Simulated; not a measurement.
# BAs2: a trial structure relaxed

Aim: relax a trial structure of BAs2 and see where it ends.

Program: an electronic-structure code. Level of theory: DFT PBE, scalar-relativistic, plane waves, PAW. These are calculated values, not measurements.

### 1 Starting point

Symmetry: P6/mmm, No. 191, hexagonal system. The conventional cell has a = 3.789 Å, b = 3.789 Å, c = 4.674 Å, α = 90.00°, β = 90.00°, γ = 120.00°. Around B (site symmetry 6/mmm) lie 12 As at 3.20 Å. Around As (site symmetry -6m2) lie 3 As at 2.19 Å.

Coordinates:

```cif
data_structure
_symmetry_space_group_name_H-M 'P6/mmm'
_symmetry_Int_Tables_number 191
_cell_length_a 3.7890
_cell_length_b 3.7890
_cell_length_c 4.6743
_cell_angle_alpha 90.000
_cell_angle_beta 90.000
_cell_angle_gamma 120.000
_cell_volume 58.12
loop_
_atom_site_label
_atom_site_type_symbol
_atom_site_symmetry_multiplicity
_atom_site_Wyckoff_symbol
_atom_site_fract_x
_atom_site_fract_y
_atom_site_fract_z
_atom_site_occupancy
B1 B 1 b 0.00000 0.00000 0.50000 1
As1 As 2 c 0.33333 0.66667 0.00000 1
```

A structure generator made this guess: random cell by space group and Wyckoff sites (P6/mmm, No. 191). The dimensions are guesses.

### 2 Probe: one point on a coarse mesh

input.yaml reads:

```yaml
crystal:
  lattice:
    - [3.7890331, 0.0, 0.0]
    - [-1.89451655, 3.28139892, 0.0]
    - [0.0, 0.0, 4.67432863]
  atoms:
    - { symbol: B, position: [0.0, 0.0, 0.5] }
    - { symbol: As, position: [0.33333333, 0.66666667, 0.0] }
    - { symbol: As, position: [0.66666667, 0.33333333, 0.0] }
basis:
  ecutwfc: 420
kpoints:
  mp_grid: { grid: [6, 6, 4] }
hamiltonian:
  xc: pbe
scf:
  occupations: { method: gaussian, width: 0.1 }
  lower_state_search: "off"
output:
  forces: true
  stress: true
  eigenvalues: true
```

Started as:

```
> dft run input.yaml --threads 1 --pin off --max-ram 2560MiB --backend cpu --events-out ev --progress --plain --runs-dir out
```

The log of the run, cut to the lines that bear on the results:

```text
[...]
SCF converged after 8 iterations
Free energy (F): -9860.834619 eV
[...]
E sigma→0 (E₀):  -9860.831533 eV
Entropy (-TS):   -0.006173 eV (-2.058 meV/atom)
Fermi energy:    8.782124 eV
[...]
--- Forces (eV/Å), atoms counted from 1 ---
  atom   1  B      0.00000000    -0.00000000     0.00000000
  atom   2  As    -0.00000000     0.00000000     0.00000000
  atom   3  As    -0.00000000    -0.00000000     0.00000000
[...]
--- Stress (GPa, compression-positive) ---
       39.006670       0.000000       0.000000
       -0.000000      39.006670       0.000000
        0.000000       0.000000      -9.056719
  P = ⅓ Tr σ = 22.9855 GPa (229.855 kbar)
--- Band table (eV; the first three rows and the last of 21) ---
  k-point 0: bands = ["-28.0601", "-28.0601", "-27.9767", "-27.9196", "-27.9196", "-27.8803", "-27.8803", "-27.7716", "-27.7716", "-27.7094", "-7.6729", "3.1753", "3.2145", "4.2402", "4.2402", "5.0820", "9.0474", "9.0474", "12.0312", "12.4574", "12.4574"]
[...]
```

Run time: 3.3 s. Hardware: 1 thread of Intel Xeon at 2.50GHz (Skylake/Cascade Lake), shared host; peak memory 0.34 GiB.

Read-out: pressure 23.0 GPa, largest force 0.00 eV/Å, gap on this mesh none (metal). A guess like this is first relaxed loosely on the coarse mesh.

### 3 A loose first relaxation

Changes to input.yaml since step 2:

```diff
@@ -22 +22,6 @@
   eigenvalues: true
+relax:
+  adjacent_minimum: "off"
+  f_tol: 0.04
+  max_steps: 70
+  cell: { stress_tol: 0.4 }
```

Started as:

```
> dft run input.yaml --threads 1 --pin off --max-ram 2560MiB --backend cpu --events-out ev --progress --plain --runs-dir out
```

The log of the run:

```text
Warning: RAYON_NUM_THREADS=1 ignored (pool sized by the plan → 1); use --threads N
Engine: dft, x86_64-unknown-linux-gnu
Pseudopotentials: kind: paw
Pseudopotential: B, paw, valence charge 3, recommended cutoff 420 eV (normal), B.paw
Pseudopotential: As, paw, valence charge 15, recommended cutoff 420 eV (normal), As.paw
Functional definition: PBE
  parameter kappa = 0.804
  parameter beta = 0.06672455060314922
  exchange = pbe_x(kappa = kappa, mu = beta*pi^2/3)
  correlation = pbe_c(beta = beta)
Crystal: 3 atoms, lattice volume = 58.117 Å³
Basis set: ecut = 420 eV, 1143 PW (Γ), exchange–correlation on 54×54×64 points (8 copies of the dense FFT grid, shifted against one another)
Bands: 21, of which v1, the nominal top of the filled ones, is band 17 counted from 1 (16 counted from 0)
Symmetry: 24 space group operations
Space group: P6/mmm (ITA 191), of the structure as read, at distance tolerance 3.9e-5 Å
k-points: 21 of 144
Non-local potential: B, projectors of the file, l = 0: 2, l = 1: 2, l = 2: 1
Non-local potential: As, projectors of the file, l = 0: 2, l = 1: 2, l = 2: 3, l = 3: 1
PAW form: soft (Blöchl's): semilocal exchange-correlation on the pseudo side does not see the compensation charge
PAW one-centre angular grid: B, 110 points (default); XC on 64 Gauss nodes
PAW one-centre angular grid: As, 590 points (default); XC on 64 Gauss nodes
Initial density: superposition of atomic densities (neutral atoms: chi_scale 0, normalization atom), corrected by the library's trained network
Initial wavefunctions: pseudopotential atomic-orbital guess
Functional: x = pbe(κ = 0.804, μ = 0.2195149727645171), c = pbe(β = 0.06672455060314922)
SCF iter   1: F=—  HF=-9860.837729 eV  |F-HF|=—  |Δ(HF+E_count)|=         —  Δρ=3.73e-3  dr2=1.71e-2  ethr=1.77e-3  ⟨swp⟩=5.7  Hψ=2031  notcnv=0
preconditioner: auto → Resta (q_TF=auto, 2.483 Å⁻¹)  ε∞=5.1  [insulator: Δε(μ)=0.131 eV  Ē_g=8.707 eV  σ=0.100 eV  W_gap=0.55  n_scr=20 (ndim 8)  ℏωp=17.6 eV  f_vac=0.000  D(μ)=1.20/eV (n_scr^D=8)  ε∞_Penn≈5.1]
SCF iter   2: F=—  HF=-9860.835390 eV  |F-HF|=—  |Δ(HF+E_count)|=   2.34e-3  Δρ=2.15e-3  dr2=5.79e-3  ethr=5.19e-5  ⟨swp⟩=1.1  Hψ=611  notcnv=0
SCF iter   3: F=—  HF=-9860.834978 eV  |F-HF|=—  |Δ(HF+E_count)|=   4.12e-4  Δρ=5.24e-4  dr2=1.47e-4  ethr=1.75e-5  ⟨swp⟩=2.9  Hψ=793  notcnv=0  defer=2
SCF iter   4: F=—  HF=-9860.834613 eV  |F-HF|=—  |Δ(HF+E_count)|=   3.65e-4  Δρ=2.07e-4  dr2=2.60e-5  ethr=4.46e-7  ⟨swp⟩=2.0  Hψ=780  notcnv=0  defer=2
SCF iter   5: F=—  HF=-9860.834622 eV  |F-HF|=—  |Δ(HF+E_count)|=   9.73e-6  Δρ=6.97e-5  dr2=2.61e-6  ethr=7.87e-8  ⟨swp⟩=2.0  Hψ=781  notcnv=0  defer=2
SCF iter   6: F=—  HF=-9860.834620 eV  |F-HF|=—  |Δ(HF+E_count)|=   2.36e-6  Δρ=3.16e-5  dr2=4.25e-7  ethr=7.91e-9  ⟨swp⟩=2.0  Hψ=779  notcnv=0  defer=2
SCF iter   7: F=—  HF=-9860.834620 eV  |F-HF|=—  |Δ(HF+E_count)|=   4.36e-7  Δρ=1.07e-5  dr2=4.13e-8  ethr=3.03e-10  ⟨swp⟩=6.0  Hψ=1971  notcnv=0
SCF iter   8: F=-9860.834619 eV  HF=-9860.834619 eV  |F-HF|=7.02e-9  |Δ(HF+E_count)|=   5.99e-8  Δρ=2.35e-6  dr2=1.84e-9  ethr=1.25e-10  ⟨swp⟩=4.2  Hψ=1519  notcnv=0
SCF 1 converged in 8 iterations: F = -9860.834619 eV  dr2 = 1.84e-9
relax step   1: F+E_penalty+E_count = -9860.83461948 eV  Δ(F+E_penalty+E_count) = +0.000e0 eV  max|allowed force component| = 7.401e-17 eV/Å  Δτ_max = 0.0000 Å  P = +22.986 GPa  Ω = 58.117 Å³  (8 SCF iters, dr2 threshold 1.00e-7 eV, accepted)
Crystal: 3 atoms, lattice volume = 62.556 Å³
Basis set: ecut = 420 eV, 1191 PW (Γ), exchange–correlation on 54×54×64 points (8 copies of the dense FFT grid, shifted against one another)
Initial density: handed on by an earlier stage of this run
Initial wavefunctions: those handed on with the density
iter 1 solved again at ethr=9.27e-5 eV; its pass at ethr=3.10e-3 eV (dr2=3.06e-2 eV) is discarded
SCF iter   1: F=—  HF=-9861.990840 eV  |F-HF|=—  |Δ(HF+E_count)|=         —  Δρ=5.33e-3  dr2=3.06e-2  ethr=9.27e-5  ⟨swp⟩=1.3  Hψ=2952  notcnv=0
preconditioner: auto → Kerker (q_TF=auto, 2.452 Å⁻¹)  [metal: Δε(μ)=0.040 eV  Ē_g=8.210 eV  σ=0.100 eV  W_gap=0.22  n_scr=20 (ndim 8)  ℏωp=16.9 eV  f_vac=0.000  D(μ)=1.68/eV (n_scr^D=8)]
SCF iter   2: F=—  HF=-9861.987372 eV  |F-HF|=—  |Δ(HF+E_count)|=   3.47e-3  Δρ=2.74e-3  dr2=6.37e-3  ethr=9.27e-5  ⟨swp⟩=1.1  Hψ=444  notcnv=0
SCF iter   3: F=—  HF=-9861.987202 eV  |F-HF|=—  |Δ(HF+E_count)|=   1.70e-4  Δρ=8.22e-4  dr2=6.16e-4  ethr=1.93e-5  ⟨swp⟩=2.2  Hψ=640  notcnv=0
SCF iter   4: F=—  HF=-9861.987056 eV  |F-HF|=—  |Δ(HF+E_count)|=   1.46e-4  Δρ=4.65e-4  dr2=2.68e-4  ethr=1.87e-6  ⟨swp⟩=2.0  Hψ=757  notcnv=0
SCF iter   5: F=—  HF=-9861.987037 eV  |F-HF|=—  |Δ(HF+E_count)|=   1.94e-5  Δρ=1.74e-4  dr2=3.91e-5  ethr=8.12e-7  ⟨swp⟩=2.3  Hψ=795  notcnv=0
SCF iter   6: F=—  HF=-9861.987043 eV  |F-HF|=—  |Δ(HF+E_count)|=   6.62e-6  Δρ=4.77e-5  dr2=2.12e-6  ethr=1.18e-7  ⟨swp⟩=2.0  Hψ=776  notcnv=0
SCF iter   7: F=-9861.987042 eV  HF=-9861.987042 eV  |F-HF|=1.33e-8  |Δ(HF+E_count)|=   1.16e-6  Δρ=1.33e-5  dr2=2.02e-7  ethr=9.09e-10  ⟨swp⟩=4.7  Hψ=2493  notcnv=0
SCF 2 converged in 7 iterations: F = -9861.987042 eV  dr2 = 2.02e-7
relax step   2: F+E_penalty+E_count = -9861.98704231 eV  Δ(F+E_penalty+E_count) = -1.152e0 eV  max|allowed force component| = 1.295e-16 eV/Å  Δτ_max = 0.0000 Å  P = +11.704 GPa  Ω = 62.556 Å³  energy of the carried Pulay correction = -9.131e-4 eV  (7 SCF iters, dr2 threshold 3.00e-7 eV, accepted)
Crystal: 3 atoms, lattice volume = 64.672 Å³
Basis set: ecut = 420 eV, 1215 PW (Γ), exchange–correlation on 54×54×64 points (8 copies of the dense FFT grid, shifted against one another)
iter 1 solved again at ethr=2.97e-5 eV; its pass at ethr=3.10e-3 eV (dr2=9.81e-3 eV) is discarded
SCF iter   1: F=—  HF=-9862.692550 eV  |F-HF|=—  |Δ(HF+E_count)|=         —  Δρ=3.37e-3  dr2=9.75e-3  ethr=2.97e-5  ⟨swp⟩=2.1  Hψ=3299  notcnv=0
preconditioner: auto → Resta (q_TF=auto, 2.439 Å⁻¹)  ε∞=5.5  [insulator: Δε(μ)=0.163 eV  Ē_g=7.891 eV  σ=0.100 eV  W_gap=0.60  n_scr=20 (ndim 8)  ℏωp=16.6 eV  f_vac=0.000  D(μ)=1.21/eV (n_scr^D=8)  ε∞_Penn≈5.5]
SCF iter   2: F=—  HF=-9862.691509 eV  |F-HF|=—  |Δ(HF+E_count)|=   1.04e-3  Δρ=2.10e-3  dr2=3.97e-3  ethr=2.95e-5  ⟨swp⟩=2.0  Hψ=740  notcnv=0
SCF iter   3: F=—  HF=-9862.691158 eV  |F-HF|=—  |Δ(HF+E_count)|=   3.51e-4  Δρ=4.35e-4  dr2=2.22e-4  ethr=1.20e-5  ⟨swp⟩=2.9  Hψ=796  notcnv=0
SCF iter   4: F=—  HF=-9862.691041 eV  |F-HF|=—  |Δ(HF+E_count)|=   1.17e-4  Δρ=2.29e-4  dr2=3.58e-5  ethr=6.73e-7  ⟨swp⟩=2.0  Hψ=785  notcnv=0
SCF iter   5: F=—  HF=-9862.691066 eV  |F-HF|=—  |Δ(HF+E_count)|=   2.45e-5  Δρ=3.07e-5  dr2=7.93e-7  ethr=1.08e-7  ⟨swp⟩=2.0  Hψ=580  notcnv=0
SCF iter   6: F=-9862.691067 eV  HF=-9862.691067 eV  |F-HF|=2.50e-9  |Δ(HF+E_count)|=   7.51e-7  Δρ=8.72e-6  dr2=4.75e-8  ethr=9.09e-10  ⟨swp⟩=7.0  Hψ=2401  notcnv=0
SCF 3 converged in 6 iterations: F = -9862.691067 eV  dr2 = 4.75e-8
relax step   3: F+E_penalty+E_count = -9862.69106652 eV  Δ(F+E_penalty+E_count) = -7.040e-1 eV  max|allowed force component| = 8.018e-17 eV/Å  Δτ_max = 0.0000 Å  P = +3.857 GPa  Ω = 64.672 Å³  energy of the carried Pulay correction = -1.200e-3 eV  (6 SCF iters, dr2 threshold 3.00e-7 eV, accepted)
[... from here on, the SCF cycles and remarks between the steps are left out ...]
relax step   4: F+E_penalty+E_count = -9863.00820308 eV  Δ(F+E_penalty+E_count) = -3.171e-1 eV  max|allowed force component| = 6.168e-18 eV/Å  Δτ_max = 0.0000 Å  P = +0.588 GPa  Ω = 63.961 Å³  energy of the carried Pulay correction = -8.986e-4 eV  (6 SCF iters, dr2 threshold 3.00e-7 eV, accepted)
relax step   5: F+E_penalty+E_count = -9863.22894953 eV  Δ(F+E_penalty+E_count) = -2.207e-1 eV  max|allowed force component| = 9.252e-17 eV/Å  Δτ_max = 0.0000 Å  P = -1.313 GPa  Ω = 62.002 Å³  energy of the carried Pulay correction = -3.383e-4 eV  (6 SCF iters, dr2 threshold 3.00e-7 eV, accepted)
relax step   6: F+E_penalty+E_count = -9863.42126071 eV  Δ(F+E_penalty+E_count) = -1.923e-1 eV  max|allowed force component| = 7.093e-17 eV/Å  Δτ_max = 0.0000 Å  P = -1.810 GPa  Ω = 58.981 Å³  energy of the carried Pulay correction = +4.726e-4 eV  (6 SCF iters, dr2 threshold 3.00e-7 eV, accepted)
relax step   7: F+E_penalty+E_count = -9863.56365154 eV  Δ(F+E_penalty+E_count) = -1.424e-1 eV  max|allowed force component| = 3.084e-17 eV/Å  Δτ_max = 0.0000 Å  P = -1.215 GPa  Ω = 55.621 Å³  energy of the carried Pulay correction = +1.397e-3 eV  (7 SCF iters, dr2 threshold 3.00e-7 eV, accepted)
relax step   8: F+E_penalty+E_count = -9863.79501548 eV  Δ(F+E_penalty+E_count) = -2.314e-1 eV  max|allowed force component| = 3.701e-17 eV/Å  Δτ_max = 0.0000 Å  P = -0.834 GPa  Ω = 52.466 Å³  energy of the carried Pulay correction = +2.319e-3 eV  (6 SCF iters, dr2 threshold 3.00e-7 eV, accepted)
relax step   9: F+E_penalty+E_count = -9864.06512269 eV  Δ(F+E_penalty+E_count) = -2.701e-1 eV  max|allowed force component| = 7.401e-17 eV/Å  Δτ_max = 0.0000 Å  P = +0.850 GPa  Ω = 49.328 Å³  energy of the carried Pulay correction = +3.282e-3 eV  (6 SCF iters, dr2 threshold 3.00e-7 eV, accepted)
relax step  10: F+E_penalty+E_count = -9864.17435443 eV  Δ(F+E_penalty+E_count) = -1.092e-1 eV  max|allowed force component| = 7.710e-18 eV/Å  Δτ_max = 0.0000 Å  P = +3.874 GPa  Ω = 46.766 Å³  energy of the carried Pulay correction = +4.137e-3 eV  (6 SCF iters, dr2 threshold 3.00e-7 eV, accepted)
relax step  11: F+E_penalty+E_count = -9864.19573719 eV  Δ(F+E_penalty+E_count) = -2.138e-2 eV  max|allowed force component| = 2.776e-17 eV/Å  Δτ_max = 0.0000 Å  P = +1.666 GPa  Ω = 47.920 Å³  energy of the carried Pulay correction = +3.786e-3 eV  (6 SCF iters, dr2 threshold 3.00e-7 eV, accepted)
relax step  12: F+E_penalty+E_count = -9864.19988024 eV  Δ(F+E_penalty+E_count) = -4.143e-3 eV  max|allowed force component| = 5.860e-17 eV/Å  Δτ_max = 0.0000 Å  P = +0.122 GPa  Ω = 48.682 Å³  energy of the carried Pulay correction = +3.574e-3 eV  (6 SCF iters, dr2 threshold 3.00e-7 eV, accepted)
relax step  13: F+E_penalty+E_count = -9864.23425877 eV  Δ(F+E_penalty+E_count) = -3.438e-2 eV  max|allowed force component| = 6.476e-17 eV/Å  Δτ_max = 0.0000 Å  P = +1.071 GPa  Ω = 48.682 Å³  stress off target by 1.59e0 GPa  SCF on the basis re-selected at this cell (its energy is not comparable with the rows above)  (6 SCF iters)
relax step  14: F+E_penalty+E_count = -9864.23680586 eV  Δ(F+E_penalty+E_count) = -2.547e-3 eV  max|allowed force component| = 9.252e-18 eV/Å  Δτ_max = 0.0000 Å  P = +0.050 GPa  Ω = 49.237 Å³  energy of the carried Pulay correction = -1.602e-4 eV  (6 SCF iters, dr2 threshold 3.00e-7 eV, accepted)
iter 1 solved again at ethr=1.03e-8 eV; its pass at ethr=3.10e-3 eV (dr2=3.41e-6 eV) is discarded
SCF iter   1: F=—  HF=-9864.236963 eV  |F-HF|=—  |Δ(HF+E_count)|=         —  Δρ=1.11e-5  dr2=8.20e-9  ethr=1.03e-8  ⟨swp⟩=3.0  Hψ=2971  notcnv=0
preconditioner: auto → none  [insulator: Δε(μ)=0.396 eV  Ē_g=8.702 eV  σ=0.100 eV  W_gap=0.99  n_scr=8 (ndim 8)  ℏωp=19.1 eV  f_vac=0.000  D(μ)=0.03/eV (n_scr^D=0)  ε∞_Penn≈5.8]
SCF iter   2: F=—  HF=-9864.236961 eV  |F-HF|=—  |Δ(HF+E_count)|=   2.37e-6  Δρ=6.10e-6  dr2=3.23e-9  ethr=2.49e-11  ⟨swp⟩=2.0  Hψ=789  notcnv=0
iter 3 did not close the SCF: its close was put off for the readings that it lacked (scf_convergence_deferred on its scf_iter line)
SCF iter   3: F=-9864.236961 eV  HF=-9864.236961 eV  |F-HF|=3.61e-9  |Δ(HF+E_count)|=   3.14e-8  Δρ=1.97e-6  dr2=2.74e-10  ethr=9.78e-12  ⟨swp⟩=2.0  Hψ=579  notcnv=0
iter 4 did not close the SCF: its close was put off for the readings that it lacked (scf_convergence_deferred on its scf_iter line)
SCF iter   4: F=-9864.236961 eV  HF=-9864.236961 eV  |F-HF|=1.64e-11  |Δ(HF+E_count)|=   3.68e-9  Δρ=1.94e-7  dr2=5.42e-12  ethr=1.00e-12  ⟨swp⟩=3.0  Hψ=797  notcnv=0
iter 5 did not close the SCF: its close was put off for the readings that it lacked (scf_convergence_deferred on its scf_iter line)
SCF iter   5: F=-9864.236961 eV  HF=-9864.236961 eV  |F-HF|=1.82e-12  |Δ(HF+E_count)|=  1.64e-11  Δρ=1.09e-8  dr2=2.32e-14  ethr=1.00e-12  ⟨swp⟩=1.0  Hψ=441  notcnv=0
iter 6 did not close the SCF: its close was put off for the readings that it lacked (scf_convergence_deferred on its scf_iter line)
SCF iter   6: F=-9864.236961 eV  HF=-9864.236961 eV  |F-HF|=1.82e-12  |Δ(HF+E_count)|=    0.00e0  Δρ=2.20e-9  dr2=1.11e-15  ethr=1.00e-12  ⟨swp⟩=1.0  Hψ=441  notcnv=0
SCF iter   7: F=-9864.236961 eV  HF=-9864.236961 eV  |F-HF|=1.82e-12  |Δ(HF+E_count)|=  1.82e-12  Δρ=3.16e-10  dr2=1.63e-17  ethr=1.00e-12  ⟨swp⟩=1.0  Hψ=966  notcnv=0
SCF 15 converged in 7 iterations: F = -9864.236961 eV  dr2 = 1.63e-17
relax step  15: F+E_penalty+E_count = -9864.23696098 eV  Δ(F+E_penalty+E_count) = -1.551e-4 eV  max|allowed force component| = 7.710e-18 eV/Å  Δτ_max = 0.0000 Å  P = +0.053 GPa  Ω = 49.237 Å³  stress off target by 1.31e-1 GPa  SCF on the basis re-selected at this cell (its energy is not comparable with the rows above)  (7 SCF iters)
basis re-selected at this cell: Δ(F+E_penalty+E_count) = -1.551e-4 eV, ΔP = +0.003 GPa vs the last step (what re-selecting the basis moved, of the pressure what is left beyond the Pulay correction that the steps carried, after the strain that the cell walked since its last selection, with what the two solves' SCF thresholds leave and, on support functions, any second-order correction that the steps lacked; it is no measure of the basis error at this ecutwfc). This SCF's stress stands 1.31e-1 GPa from its target on what of the cell is left free (relax.cell.stress_tol is 4.00e-1 GPa) and its largest allowed force component is 7.71e-18 eV/Å (relax.f_tol is 4.00e-2 eV/Å): within both
SCF converged after 7 iterations
Free energy (F): -9864.236961 eV
Harris-Foulkes:  -9864.236961 eV  (|F-HF|=1.82e-12)
Internal energy: -9864.236834 eV  (E = F + TS)
E sigma→0 (E₀):  -9864.236898 eV
Entropy (-TS):   -0.000127 eV (-0.042 meV/atom)
Fermi energy:    10.763575 eV
--- Per-component energies (eV) ---
  E_band       = -438.551204
  E_kinetic    = 239.502470
  E_local      = -3430.125232  (includes V_loc(G=0)·N_el)
  E_nonlocal   = -1325.756638
  E_hartree    = 1902.979367
  E_xc         = -187.305405
  E_vxc        = -192.312123  (∫ρ·V_xc dr)
  E_paw        = -3747.051497  (= ΣΔE_a)
  E_vpaw       = 464.181569  (= ΣTr[D̂ρ^β])
  E_aug_tail   = 0.000017  (compensation charges beyond the density's cutoff)
  E_ewald      = -3316.479916
  E_smearing   = -0.000127  (= −TS)
  E_closure    = -0.000000  (closes the sum)
  Σ components = -9864.236961   (vs F -9864.236961, Δ=0.00e0)
--- Forces (eV/Å), atoms counted from 1 ---
  atom   1  B     -0.00000000     0.00000000     0.00000000
  atom   2  As    -0.00000000    -0.00000000     0.00000000
  atom   3  As     0.00000000     0.00000000    -0.00000000
  max |Σ_I F_I| component: 4.63e-18 eV/Å
--- Stress (GPa, compression-positive) ---
        0.131426       0.000000      -0.000000
        0.000000       0.131426       0.000000
       -0.000000       0.000000      -0.103175
  P = ⅓ Tr σ = 0.0532 GPa (0.532 kbar)
--- Band table (eV; the first three rows and the last of 21) ---
  k-point 0: bands = ["-25.2260", "-25.2150", "-25.2150", "-25.1741", "-25.1741", "-25.1688", "-25.1687", "-25.1687", "-25.1453", "-25.1453", "-4.0676", "2.4900", "6.2142", "6.3445", "6.3445", "8.0635", "8.0635", "12.9281", "17.0426", "17.8445", "17.8445"]
  k-point 1: bands = ["-25.2141", "-25.2141", "-25.1965", "-25.1845", "-25.1845", "-25.1678", "-25.1678", "-25.1536", "-25.1536", "-25.1376", "-3.0673", "3.4974", "6.1104", "7.2033", "7.2033", "8.5108", "9.1219", "9.1219", "13.3522", "14.0755", "16.1769"]
  k-point 2: bands = ["-25.2131", "-25.2131", "-25.1948", "-25.1948", "-25.1670", "-25.1668", "-25.1668", "-25.1619", "-25.1619", "-25.1065", "-1.2769", "3.0345", "5.3864", "8.4513", "8.4513", "9.3424", "9.9420", "10.4217", "11.7689", "11.7689", "12.5891"]
  k-point 20: bands = ["-25.2467", "-25.2052", "-25.2052", "-25.1989", "-25.1785", "-25.1785", "-25.1580", "-25.1322", "-25.1210", "-25.1210", "0.9785", "0.9785", "5.5385", "5.7663", "5.7663", "6.3740", "11.8534", "12.8001", "12.8001", "13.4406", "13.4406"]
--- Relaxed structure (13 steps of the walk, 13 accepted, 2 SCFs on fresh bases) ---
  F+E_penalty+E_count = -9864.23696098 eV   max|allowed force component| = 7.710e-18 eV/Å   (the final SCF, on the basis selected at the relaxed cell)
  cell:  # Å, volume = 49.2366 Å³
    - [4.485244216597938, 2.0095341189545197e-33, 0.0]
    - [-2.242622108298969, 3.884335433751047, 0.0]
    - [0.0, 0.0, 2.826084903090679]
  atoms:
    - { symbol: B, position: [2.2674927140626306e-34, -7.173508719070814e-35, 0.5000000000000001] }
    - { symbol: As, position: [0.33333333333333337, 0.6666666666666667, 0.0] }
    - { symbol: As, position: [0.6666666666666665, 0.33333333333333337, 0.0] }
```

It took 56 s on 1 thread of Intel Xeon at 2.50GHz (Skylake/Cascade Lake), shared host; peak memory 0.35 GiB.

Step by step:

```
step  energy from step 1 (eV/cell)  largest force component (eV/Å)  pressure (GPa)  volume (Å³)
   1                        0.0000                          0.0000           22.99        58.12
   2                       -1.1524                          0.0000           11.70        62.56
   3                       -1.8564                          0.0000            3.86        64.67
   4                       -2.1736                          0.0000            0.59        63.96
   5                       -2.3943                          0.0000           -1.31        62.00
   6                       -2.5866                          0.0000           -1.81        58.98
   7                       -2.7290                          0.0000           -1.22        55.62
   8                       -2.9604                          0.0000           -0.83        52.47
   9                       -3.2305                          0.0000            0.85        49.33
  10                       -3.3397                          0.0000            3.87        46.77
  11                       -3.3611                          0.0000            1.67        47.92
  12                       -3.3653                          0.0000            0.12        48.68
  13                       -3.3996                          0.0000            1.07        48.68
  14                       -3.4022                          0.0000            0.05        49.24
  15                       -3.4023                          0.0000            0.05        49.24
```

Step 1 is the start. Steps 13, 15 each repeat the geometry before them on a plane-wave basis chosen anew, so the energy can jump there without any move.

|  | before | after | change |
| --- | --- | --- | --- |
| a (Å) | 3.789 | 4.485 | +18.4 % |
| b (Å) | 3.789 | 4.485 | +18.4 % |
| c (Å) | 4.674 | 2.826 | -39.5 % |
| volume (Å³/atom) | 19.37 | 16.41 | -15.3 % |
| shortest distance (Å) | 2.188 | 2.590 | +18.4 % |
| space group (0.01 Å) | P6/mmm | P6/mmm | same |

Forces and stress were held to the start's 24 operations: a distortion of lower symmetry was not tested.

(Part 1 of 4 ends here.)
